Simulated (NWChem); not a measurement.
```csv
,SMILES,formula,geometry optimised at
A,C(=C=CCl)[SiH3],C3H5ClSi,PBE0/def2-SVP
B,C=CCC,C4H8,PBE0/def2-SVP
C,[CH3][Al]([NH2])[NH2],CH7AlN2,PBE0/def2-SVP
D,C=C(C)Br,C3H5Br,PBE0/def2-SVP
```

Problem. Rank by dipole moment, lowest first, as NWChem gives it at B3LYP/STO-3G. Flexible species stand in one conformer each, which need not be the lowest.

Solution. B (0.31 D), C (0.78 D), D (1.20 D), A (2.46 D)
